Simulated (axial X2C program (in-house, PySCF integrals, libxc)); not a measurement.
# ZrP: from the state search to constants, part 2 of 2

Computed with an in-house X2C program for linear molecules on PySCF integrals; all-electron X2C, Zr dyall-cv3z, P dyall-v3z. The steps go on from the part before.

## 9. PBE0, 2c

State followed: Ω = 1/2 (excess of +ω over −ω: ω = 1/2). The scan is laid around 2.175 Å, a first estimate of the minimum, and this SCF restarts from the orbitals of the search.

Output at 2.175 Å:

```text
two-component X2C + atomic mean field  PBE0
basis functions 207  fitting functions 1027  grid points 5077
iter        total energy     max residual
   1      -3938.644368591     1.06e-05
   2      -3938.644368587     2.52e-05
   3      -3938.644368601     5.56e-06
   4      -3938.644368603     3.98e-06
converged
one-electron -5728.61588451  Coulomb 1783.59347186  exact exchange -33.90735348  xc functional -104.04927809  nuclear repulsion 145.97992025  atomic mean-field constant -1.64524464
```

Along the bond, energies from the lowest point:

```tsv
R (Å)	E (eV)	μ (D)	HOMO (eV)	LUMO (eV)	iterations
1.892	1.4619	-4.03	-4.89	-2.58	15
1.979	0.6139	-4.49	-5.02	-2.65	15
2.045	0.2440	-4.78	-5.11	-2.69	16
2.110	0.0520	-5.04	-5.18	-2.74	16
2.175	0.0000	-5.26	-5.25	-2.77	4
2.251	0.0747	-5.47	-5.31	-2.85	17
2.327	0.2515	-5.60	-5.35	-2.94	18
2.425	0.5525	-5.61	-5.34	-3.00	18
2.545	0.9436	-5.48	-5.27	-3.00	18
2.719	1.4860	-5.22	-5.14	-2.98	17
```

Dipoles are positive if P is the positive end.

Outer spinors at the reference distance:

```json
{"ω": "3/2", "occupied": "yes", "ε (eV)": "-34.18", "atomic character": "99% Zr p", "λ mixture": "100% π"}
{"ω": "1/2", "occupied": "yes", "ε (eV)": "-33.89", "atomic character": "96% Zr p", "λ mixture": "65% σ, 35% π"}
{"ω": "-3/2", "occupied": "yes", "ε (eV)": "-33.84", "atomic character": "99% Zr p", "λ mixture": "100% π"}
{"ω": "-1/2", "occupied": "yes", "ε (eV)": "-33.49", "atomic character": "96% Zr p", "λ mixture": "84% σ, 16% π"}
{"ω": "-1/2", "occupied": "yes", "ε (eV)": "-13.90", "atomic character": "61% P s, 14% Zr d, 11% Zr p", "λ mixture": "100% σ"}
{"ω": "1/2", "occupied": "yes", "ε (eV)": "-13.72", "atomic character": "61% P s, 15% Zr d, 11% Zr p", "λ mixture": "100% σ"}
{"ω": "-1/2", "occupied": "yes", "ε (eV)": "-6.02", "atomic character": "48% Zr d, 42% P p, 4% Zr p", "λ mixture": "99% π, 1% σ"}
{"ω": "1/2", "occupied": "yes", "ε (eV)": "-6.01", "atomic character": "50% P p, 35% Zr d, 5% Zr p", "λ mixture": "79% σ, 21% π"}
{"ω": "1/2", "occupied": "yes", "ε (eV)": "-5.98", "atomic character": "49% P p, 38% Zr d, 5% Zr p", "λ mixture": "79% π, 21% σ"}
{"ω": "3/2", "occupied": "yes", "ε (eV)": "-5.98", "atomic character": "49% Zr d, 42% P p, 4% Zr p", "λ mixture": "100% π"}
{"ω": "-3/2", "occupied": "yes", "ε (eV)": "-5.95", "atomic character": "48% P p, 41% Zr d, 4% Zr p", "λ mixture": "100% π"}
{"ω": "-1/2", "occupied": "yes", "ε (eV)": "-5.89", "atomic character": "59% P p, 22% Zr d, 9% Zr s", "λ mixture": "99% σ, 1% π"}
{"ω": "1/2", "occupied": "yes", "ε (eV)": "-5.25", "atomic character": "62% Zr s, 26% Zr d, 6% Zr p", "λ mixture": "100% σ"}
{"ω": "-1/2", "occupied": "no", "ε (eV)": "-2.77", "atomic character": "63% Zr s, 25% Zr d, 7% Zr p", "λ mixture": "100% σ"}
{"ω": "-3/2", "occupied": "no", "ε (eV)": "-2.74", "atomic character": "99% Zr d", "λ mixture": "100% δ"}
{"ω": "5/2", "occupied": "no", "ε (eV)": "-2.66", "atomic character": "99% Zr d", "λ mixture": "100% δ"}
{"ω": "3/2", "occupied": "no", "ε (eV)": "-2.06", "atomic character": "96% Zr d, 2% Zr p", "λ mixture": "96% δ, 4% π"}
```

PBE0 fields in the half plane through the axis: z from -2.4 to 4.5 Å across, distance from the axis 0.15 to 2.25 Å upwards; Zr lies at z = 0 and P at z = 2.175 Å; the ELF is damped to zero where the density is low.

log10 density (e/bohr³). Ten even steps from '0' (-4.27 ) to '9' (1.60 ):
```
011122222222222222111000
111222222333333322221100
112223333333333333322110
122233344444444444332211
122334445444445544433221
223344566655555555443321
223345677765555665544322
223445689866557986544322
```

ELF. Ten even steps from ' ' (0.00 ) to '@' (0.94 ):
```
  ..::==++**++--------::------::::....          
  ::==++****++--------====++++==----::::..      
..--==++====--::....::==**##****++++++==--..    
::--==--::::..........==##%%%%########**++==..  
::----::::..::----::..==##%%%%%%%%%%@@%%##**--..
------::::--++##%%##==--##%%##++**@@@@@@%%##++::
----::::--**%%++::++##==**##  ::..--@@@@@@%%**--
----::::==####======**++**--==##@@  @@@@@@%%##--
```

Re = 2.170 Å, ωe = 556 cm⁻¹, Be = 0.1554 cm⁻¹, De = 4.00 eV, μ = -5.24 D.

## 10. HF, 2c

The SCF at the reference distance of 2.175 Å:

```text
two-component X2C + atomic mean field  HF
basis functions 207  fitting functions 1027  grid points 5077
iter        total energy     max residual
   1      -3936.317150950     2.85e-01
   2      -3936.340348790     1.29e-02
   3      -3936.338720250     1.69e-02
   4      -3936.345266314     2.89e-03
   5      -3936.345872870     1.91e-03
   6      -3936.346367530     1.91e-03
   7      -3936.346917300     2.08e-03
   8      -3936.347293641     2.12e-03
   9      -3936.347468490     2.15e-03
  10      -3936.346486828     2.16e-03
  11      -3936.345623068     1.62e-03
  12      -3936.345607718     1.53e-03
  13      -3936.345769031     1.43e-03
  14      -3936.346176798     1.40e-03
  15      -3936.346369660     9.87e-04
  16      -3936.346427030     1.00e-03
  17      -3936.346219951     1.51e-03
  18      -3936.346116978     1.73e-03
  19      -3936.346395594     1.02e-03
  20      -3936.346274323     1.15e-03
  21      -3936.346371524     1.08e-03
  22      -3936.346437594     1.06e-03
  23      -3936.317150950     4.00e-01
  24      -3936.340298113     1.95e-02
  25      -3936.342761189     9.53e-02
  26      -3936.345448238     8.05e-03
  27      -3936.346085132     6.91e-03
  28      -3936.347903366     3.43e-02
  29      -3936.348982804     3.11e-02
  30      -3936.350695444     5.54e-03
  31      -3936.351786836     1.39e-02
  32      -3936.352121645     7.18e-03
  33      -3936.352389064     2.23e-03
  34      -3936.352576102     5.34e-03
  35      -3936.352870440     7.13e-03
  36      -3936.353192383     5.84e-03
  37      -3936.353515872     2.78e-03
  38      -3936.353910694     4.57e-03
  39      -3936.354149420     5.45e-03
  40      -3936.354229166     1.57e-03
  41      -3936.354255505     2.87e-04
  42      -3936.354261371     6.78e-04
  43      -3936.354263223     1.67e-04
  44      -3936.354264220     1.53e-04
  45      -3936.354264842     1.89e-04
  46      -3936.354265370     9.11e-05
  47      -3936.354265828     5.46e-05
  48      -3936.354266215     1.05e-04
  49      -3936.354266468     9.08e-05
  50      -3936.354266580     3.52e-05
  51      -3936.354266615     1.61e-05
  52      -3936.354266630     1.77e-05
  53      -3936.354266644     1.67e-05
  54      -3936.354266654     8.56e-06
  55      -3936.354266660     6.08e-06
  56      -3936.354266662     7.06e-06
  57      -3936.354266662     1.96e-06
converged
one-electron -5727.43121783  Coulomb 1782.51535490  exact exchange -135.77307934  xc functional 0.00000000  nuclear repulsion 145.97992025  atomic mean-field constant -1.64524464
```

No constants are quoted: too few points lie around the minimum for a second fit to confirm the first.

## 11. r2SCAN, 2c

The SCF at the reference distance of 2.175 Å:

```text
two-component X2C + atomic mean field  r2SCAN
basis functions 207  fitting functions 1027  grid points 5077
iter        total energy     max residual
   1      -3939.054053444     9.56e-02
   2      -3939.056300379     4.09e-03
   3      -3939.046731074     2.12e-02
   4      -3939.056656704     1.52e-03
   5      -3939.056689303     5.78e-04
   6      -3939.056699720     2.92e-04
   7      -3939.056704221     1.27e-04
   8      -3939.056707016     1.03e-04
   9      -3939.056708107     2.90e-05
  10      -3939.056708311     1.04e-05
  11      -3939.056708330     3.33e-06
  12      -3939.056708332     7.41e-07
converged
one-electron -5728.53863828  Coulomb 1783.52649793  exact exchange 0.00000000  xc functional -138.37924360  nuclear repulsion 145.97992025  atomic mean-field constant -1.64524464
```

Re = 2.181 Å, ωe = 547 cm⁻¹, ωexe = 2.13 cm⁻¹, Be = 0.1539 cm⁻¹, De = 3.94 eV, μ = -4.99 D.

## 12. Correlated methods, 2c

Correlated methods: 17 electrons correlated (frozen shells, counted by type: Zr 3 s, 2 p, 1 d; P 2 s, 1 p), 279 virtual spinors in MP2, 110 natural virtuals in coupled cluster.

Output of the correlated part at 2.175 Å:

```text
correlated 17  virtual 279  natural virtual 110  E(MP2) -0.489061881  MP2 remainder -0.024142386
iter   CCSD correlation   residual
   1     -0.459722158   2.09e-01
   2     -0.474956945   1.20e-01
   3     -0.484523819   6.66e-02
   4     -0.488611532   4.36e-02
   5     -0.492081930   2.44e-02
   6     -0.492704931   8.29e-03
   7     -0.492953126   3.36e-03
   8     -0.493026558   1.54e-03
   9     -0.493003079   7.97e-04
  10     -0.493021748   4.04e-04
  11     -0.493015178   2.14e-04
  12     -0.493021563   1.22e-04
  13     -0.493019532   7.34e-05
  14     -0.493019171   4.31e-05
  15     -0.493018026   2.77e-05
  16     -0.493017225   1.71e-05
  17     -0.493016770   9.00e-06
  18     -0.493016799   4.84e-06
  19     -0.493016783   2.82e-06
(T) -0.031439893  T1 0.1011  D1 0.1979  max T2 0.067
```

MP2: No constants are quoted: the reference is strongly spin-contaminated.

CCSD: No constants are quoted: the points don't follow one smooth fit.

CCSD(T): No constants are quoted: the points don't follow one smooth fit.

## 13. A higher determinant, 2c

State: Ω = 3/2 (excess of +ω over −ω: ω = 3/2).

Output at the reference distance:

```text
two-component X2C + atomic mean field  PBE0
basis functions 207  fitting functions 1027  grid points 5077
iter        total energy     max residual
   1      -3938.624264232     4.56e-06
   2      -3938.624264231     1.25e-05
converged
one-electron -5730.84680579  Coulomb 1785.92967394  exact exchange -33.92953440  xc functional -104.11227360  nuclear repulsion 145.97992025  atomic mean-field constant -1.64524464
```

```tsv
R (Å)	E above the lowest PBE0 point (eV)
1.892	2.258
1.979	1.347
2.045	0.920
2.110	0.665
2.175	0.547
2.251	0.542
2.327	0.639
2.425	0.852
2.545	1.167
```

Re = 2.215 Å, ωe = 498 cm⁻¹, Be = 0.1492 cm⁻¹, μ = -6.81 D. Te = 0.53 eV. As a difference of two determinants it need not be a gap between pure terms.

## 14. The 2c curves together

Energy (eV) of the followed determinant, 2c, from each level's lowest point:

```tsv
R (Å)	PBE0	HF	MP2 (spin-contaminated)	CCSD	CCSD(T)	r2SCAN
1.892	1.462	2.165	1.226	n/a	n/a	1.550
1.979	0.614	1.279	0.363	0.604	0.627	0.671
2.045	0.244	0.887	0.015	0.212	0.212	0.281
2.110	0.052	0.651	0.000	0.022	0.016	0.070
2.175	0.000	0.469	0.433	0.000	0.000	0.000
2.251	0.075	0.289	0.875	0.098	0.111	0.056
2.327	0.251	0.153	1.198	0.283	0.323	0.219
2.425	0.552	0.045	1.511	0.579	0.680	0.517
2.545	0.944	0.000	1.816	n/a	n/a	0.909
2.719	1.486	0.069	2.200	n/a	n/a	1.457
```

The whole job took 6.4 min on 1 thread of Arm Neoverse V2, shared host; peak memory 1.6 GiB.

## 15. Results

The summary covers parts 1 to 2.

Lowest determinant that the search found at its distance, spin-free: M_S = 1/2, Λ = 0 (beyond closed shells: σα).

Lowest determinant that the search found at its distance, 2c: Ω = 1/2 (excess of +ω over −ω: ω = 1/2).

```
Hamiltonian   level  Re (Å)  ωe (cm⁻¹)  De (eV)  μ (D)
  spin-free    PBE0   2.170        557     4.00  -5.25
  spin-free  r2SCAN   2.181        547     3.94  -4.99
         2c    PBE0   2.170        556     4.00  -5.24
         2c  r2SCAN   2.181        547     3.94  -4.99
```

Dipoles are positive if P is the positive end. No constants: spin-free HF (too few points lie around the minimum for a second fit to confirm the first); spin-free MP2 (the reference is strongly spin-contaminated); spin-free CCSD (the points don't follow one smooth fit); spin-free CCSD(T) (the points don't follow one smooth fit); 2c HF (too few points lie around the minimum for a second fit to confirm the first); 2c MP2 (the reference is strongly spin-contaminated); 2c CCSD (the points don't follow one smooth fit); 2c CCSD(T) (the points don't follow one smooth fit).

Time per point (s) on 1 thread of Arm Neoverse V2, shared host (2c runs); the times are rough: PBE0 0.87, r2SCAN 0.89.

In words: At PBE0, going from spin-free to two-component changes Re by 0 mÅ, ωe by 0.0 %; the spin-free picture holds up (part of it comes from the scalar share of the two-electron terms). De moves by 0.00 eV; both De rest on single-determinant atoms, which can miss part of an open shell's spin–orbit lowering.

De refers to Zr + P, each in the lowest determinant found, which need not be this curve's own limit. The state is a single determinant with fixed occupations, the lowest that a limited PBE0 search found. Dissociation energies refer to the lowest single-determinant-based atoms at the same level and basis. Density functionals use the spin component along the axis (collinear). The meta-GGAs lack a current-density term, which matters for open shells with orbital currents, atoms included. The spin-free determinant is spin-contaminated at some levels.
